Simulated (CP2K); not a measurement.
# AM1 run of C3H3AlCl2 (SMILES [Cl][Al]([Cl])[CH]1C=C1)

Aim: the energy difference between two shapes of C3H3AlCl2 at AM1, from 2 runs. 

The results are computed with CP2K 2026.2.

## Step 1: The structure to begin with

The species is C3H3AlCl2 (9 atoms), meant as a singlet with charge 0. As SMILES, `[Cl][Al]([Cl])[CH]1C=C1`. Geometry: a GFN2-xTB relaxation, a rough one for these elements and not checked as a minimum.

Bond lengths: Cl1–Al2 2.033 Å, Al2–Cl3 2.037 Å, Al2–C4 1.985 Å, C4–C5 1.527 Å, C4–C6 1.527 Å, C5–C6 1.290 Å, C4–H7 1.098 Å, C5–H8 1.061 Å, C6–H9 1.062 Å. Some angles: Cl1–Al2–Cl3 119.8°, Cl1–Al2–C4 121.1°, Cl3–Al2–C4 119.1°, Al2–C4–C5 121.5°, Al2–C4–C6 121.4°, C5–C4–C6 50.0°, C4–C5–C6 65.0°, C4–C6–C5 65.0°, Al2–C4–H7 117.1°, C5–C4–H7 115.0°.

## Step 2: Energy and forces at AM1

The input, molecule.xyz:

```xyz
9

Cl    -0.127640    -1.815830    -2.922240
Al     0.329240    -1.247740    -1.024510
Cl     1.471810    -2.460330     0.147060
C     -0.325800     0.472850    -0.282730
C      0.406080     1.182870     0.854410
C     -0.701630     0.613470     1.190720
H     -0.877400     1.134050    -0.964200
H      1.266710     1.757170     1.090870
H     -1.441370     0.363490     1.910620
```

The input, mol.inp:

```
&global
 project_name mol
 run_type ENERGY_FORCE
 print_level MEDIUM
&end global

&force_eval
 method Quickstep
 &dft
  &qs
   method AM1
   eps_default 1.0E-10
   &se
    &coulomb
     cutoff [angstrom] 50
     rc_range [angstrom] 0
    &end coulomb
    &exchange
     cutoff [angstrom] 50
     rc_range [angstrom] 0
    &end exchange
   &end se
  &end qs
  &poisson
   periodic NONE
   poisson_solver ANALYTIC
  &end poisson
  ! self-consistent field
  &scf
   scf_guess ATOMIC
   eps_scf 1.0E-07
   max_scf 50
   &ot
    minimizer CG
    preconditioner FULL_SINGLE_INVERSE
   &end ot
   &outer_scf
    eps_scf 1.0E-07
    max_scf 10
   &end outer_scf
  &end scf
  ! extra output
  &print
   &moments
    periodic F
    reference COM
    max_moment 1
   &end moments
   &mo_cubes
    nlumo 5
    nhomo -1
    write_cube F
   &end mo_cubes
   &hirshfeld OFF
   &end hirshfeld
  &end print
 &end dft
 &subsys
  &cell
   abc 12.9 14.2 14.8
   periodic NONE
  &end cell
  &topology
   coord_file_name molecule.xyz
   coord_file_format XYZ
   &center_coordinates
   &end center_coordinates
  &end topology
 &end subsys
 &print
  &forces ON
  &end forces
 &end print
&end force_eval
```

On the command line:

```bash
$ OMP_NUM_THREADS=1 cp2k.psmp -i mol.inp > mol.out 2>&1
```

Output:

```text
CP2K| version string:                                       CP2K version 2026.2
[...]
 GLOBAL| Method name                                                        CP2K
[...]
 GLOBAL| Run type                                                   ENERGY_FORCE
[...]
                             - Atoms:                                          9
[...]
                             - Spherical basis functions:                     27
[...]
 Number of electrons:                                                         32
[...]
     1 OT CG       0.80E-01    0.0     0.31387149       -39.0039016749 -3.90E+01
[...]
    15 OT CG       0.21E+00    0.0     0.00000009       -44.9253879788 -2.25E-12
  *** SCF run converged in    15 steps ***
  Core-core repulsion energy [eV]:                           2030.68533755710178
  Core Hamiltonian energy [eV]:                             -1971.89261322086327
  Two-electron integral energy [eV]:                        -2562.54940306324897
  Electronic energy [eV]:                                   -3253.16731475248753
  Total energy [eV]:                                        -1222.48197719538598
  Atomic reference energy [eV]:                              1222.42514563671216
  Heat of formation [kcal/mol]:                                -1.31056698099580
[...]
 SE_DIPOLE| Moment [Debye]          0.42278032      -1.47760915      -1.08114155
 SE_DIPOLE| Derivative [a.u.]       0.00000000       0.00000000       0.00000000
 *** WARNING in qs_scf_post_se.F:140 :: Printing of MO cube files not ***
 *** implemented for Semi-Empirical method.                           ***
 ENERGY| Total FORCE_EVAL ( QS ) energy [hartree]            -44.925387978783519
 FORCES| Atomic forces [hartree/bohr]
 FORCES|   Atom     x               y               z               |f|
 FORCES|      1  6.44268509E-03  6.88827839E-03  2.50382811E-02   2.67557862E-02
 FORCES|      2 -1.05276414E-02  2.68743987E-02  1.13274487E-02   3.10060580E-02
 FORCES|      3 -1.39776684E-02  1.39058606E-02 -1.56712731E-02   2.51860472E-02
 FORCES|      4  1.94790340E-02 -2.25578154E-02  2.65643476E-02   3.99243330E-02
 FORCES|      5  1.89586706E-02  9.30947798E-04 -2.66065243E-02   3.26834055E-02
 FORCES|      6 -2.20384399E-02 -2.05657806E-02 -1.37286187E-02   3.31227888E-02
 FORCES|      7  3.91921215E-04 -5.99177929E-03 -9.52009806E-03   1.12555448E-02
 FORCES|      8  6.92536337E-03  3.46928087E-03 -5.63271273E-04   7.76619869E-03
 FORCES|      9 -5.65392454E-03 -2.95339096E-03  3.15970805E-03   7.11850657E-03
 FORCES| Sum     4.23272528E-16  0.00000000E+00  1.08246745E-15
 FORCES| Total atomic force                                       1.16228026E-15
[...]
```

Run time: 1.4 s. Hardware: 1 thread of Intel Xeon Platinum 8488C (Sapphire Rapids), shared host; peak memory 0.19 GiB.

## Step 3: The distorted shape

molecule.xyz, as its differences from that of step 2:

```diff
@@ -5,3 +5,3 @@
 Cl     1.471810    -2.460330     0.147060
-C     -0.325800     0.472850    -0.282730
+C     -0.764931     0.046835    -0.965018
 C      0.406080     1.182870     0.854410
```

The input, mol.inp:

```
&GLOBAL
    PROJECT mol
    RUN_TYPE ENERGY_FORCE
    PRINT_LEVEL MEDIUM
&END

&FORCE_EVAL
    METHOD Quickstep
    &DFT
        &QS
            METHOD AM1
            EPS_DEFAULT 1.0E-10
            &SE
                &COULOMB
                    CUTOFF [angstrom] 50
                    RC_RANGE [angstrom] 0
                &END
                &EXCHANGE
                    CUTOFF [angstrom] 50
                    RC_RANGE [angstrom] 0
                &END
            &END
        &END
        &POISSON
            PERIODIC NONE
            POISSON_SOLVER ANALYTIC
        &END
        &SCF
            SCF_GUESS ATOMIC
            EPS_SCF 1.0E-07
            MAX_SCF 50
            &OT
                MINIMIZER CG
                PRECONDITIONER FULL_SINGLE_INVERSE
            &END
            &OUTER_SCF
                EPS_SCF 1.0E-07
                MAX_SCF 10
            &END
        &END
        &PRINT
            &MOMENTS
                PERIODIC F
                REFERENCE COM
                MAX_MOMENT 1
            &END
            &MO_CUBES
                NLUMO 5
                NHOMO -1
                WRITE_CUBE F
            &END
            &HIRSHFELD OFF
            &END
        &END
    &END
    &SUBSYS
        &CELL
            ABC 12.9 14.2 14.8
            PERIODIC NONE
        &END
        &TOPOLOGY
            COORD_FILE_NAME molecule.xyz
            COORD_FILE_FORMAT XYZ
            &CENTER_COORDINATES
            &END
        &END
    &END
    &PRINT
        &FORCES ON
        &END
    &END
&END
```

On the command line:

```bash
$ OMP_NUM_THREADS=1 cp2k.psmp -i mol.inp > mol.out 2>&1
```

Output:

```text
CP2K| version string:                                       CP2K version 2026.2
[...]
 GLOBAL| Method name                                                        CP2K
[...]
 GLOBAL| Run type                                                   ENERGY_FORCE
[...]
                             - Atoms:                                          9
[...]
                             - Spherical basis functions:                     27
[...]
 Number of electrons:                                                         32
[...]
     1 OT CG       0.80E-01    0.0     0.31670409       -39.1257166704 -3.91E+01
[...]
    20 OT CG       0.23E+00    0.0     0.00000008       -44.7844333324 -8.60E-13
  *** SCF run converged in    20 steps ***
  Core-core repulsion energy [eV]:                           1983.06233082879203
  Core Hamiltonian energy [eV]:                             -1966.22606911728258
  Two-electron integral energy [eV]:                        -2470.96533583715791
  Electronic energy [eV]:                                   -3201.70873703586130
  Total energy [eV]:                                        -1218.64640620706950
  Atomic reference energy [eV]:                              1222.42514563671216
  Heat of formation [kcal/mol]:                                87.13980826562798
[...]
 SE_DIPOLE| Moment [Debye]          0.10099393      -3.81672054      -3.24888171
 SE_DIPOLE| Derivative [a.u.]       0.00000000       0.00000000       0.00000000
 *** WARNING in qs_scf_post_se.F:140 :: Printing of MO cube files not ***
 *** implemented for Semi-Empirical method.                           ***
 ENERGY| Total FORCE_EVAL ( QS ) energy [hartree]            -44.784433332428904
 FORCES| Atomic forces [hartree/bohr]
 FORCES|   Atom     x               y               z               |f|
 FORCES|      1  8.23179060E-03 -5.84180720E-03  4.84321702E-03   1.11957956E-02
 FORCES|      2 -1.64974750E-02  2.43469634E-04 -1.48165376E-02   2.21755664E-02
 FORCES|      3 -1.49602548E-02  1.71911844E-02 -1.08816638E-02   2.52538443E-02
 FORCES|      4  3.99762037E-02  1.08832589E-02  4.88062592E-02   6.40202556E-02
 FORCES|      5 -1.16400517E-01 -6.10058661E-02  5.51062641E-02   1.42504374E-01
 FORCES|      6  1.17682066E-01  5.89165950E-02 -1.85294206E-02   1.32904376E-01
 FORCES|      7 -1.46222697E-02 -9.47488741E-03 -2.88729406E-02   3.37228552E-02
 FORCES|      8  9.14072801E-03 -7.35502717E-04 -2.23130242E-02   2.41239492E-02
 FORCES|      9 -1.25502711E-02 -1.01764446E-02 -1.33421535E-02   2.09542929E-02
 FORCES| Sum     7.49400542E-16 -3.78169718E-16  1.11022302E-15
 FORCES| Total atomic force                                       1.39183644E-15
[...]
```

It took 1.5 s on 1 thread of Intel Xeon Platinum 8488C (Sapphire Rapids), shared host; peak memory 0.19 GiB.

## Step 4: Summary of results

Level: AM1.

| quantity | value |
| --- | --- |
| first shape: total energy | -44.92539 Eh |
| first shape: dipole moment | 1.88 D |
| first shape: heat of formation at this unrelaxed shape | -1.3 kcal/mol |
| first shape: largest force on an atom | 2.053 eV/Å |
| distorted shape: total energy | -44.78443 Eh |
| distorted shape: dipole moment | 5.01 D |
| distorted shape: heat of formation at this unrelaxed shape | 87.1 kcal/mol |
| distorted shape: largest force on an atom | 7.328 eV/Å |
| energy change with the atoms displaced | 3.836 eV |

With the atoms displaced the energy rises by 3.84 eV (88 kcal/mol). The first shape isn't relaxed at this level, so the change isn't measured from a minimum. The largest force (first shape) is 2.05 eV/Å: the shape isn't a stationary point for this species at this level.
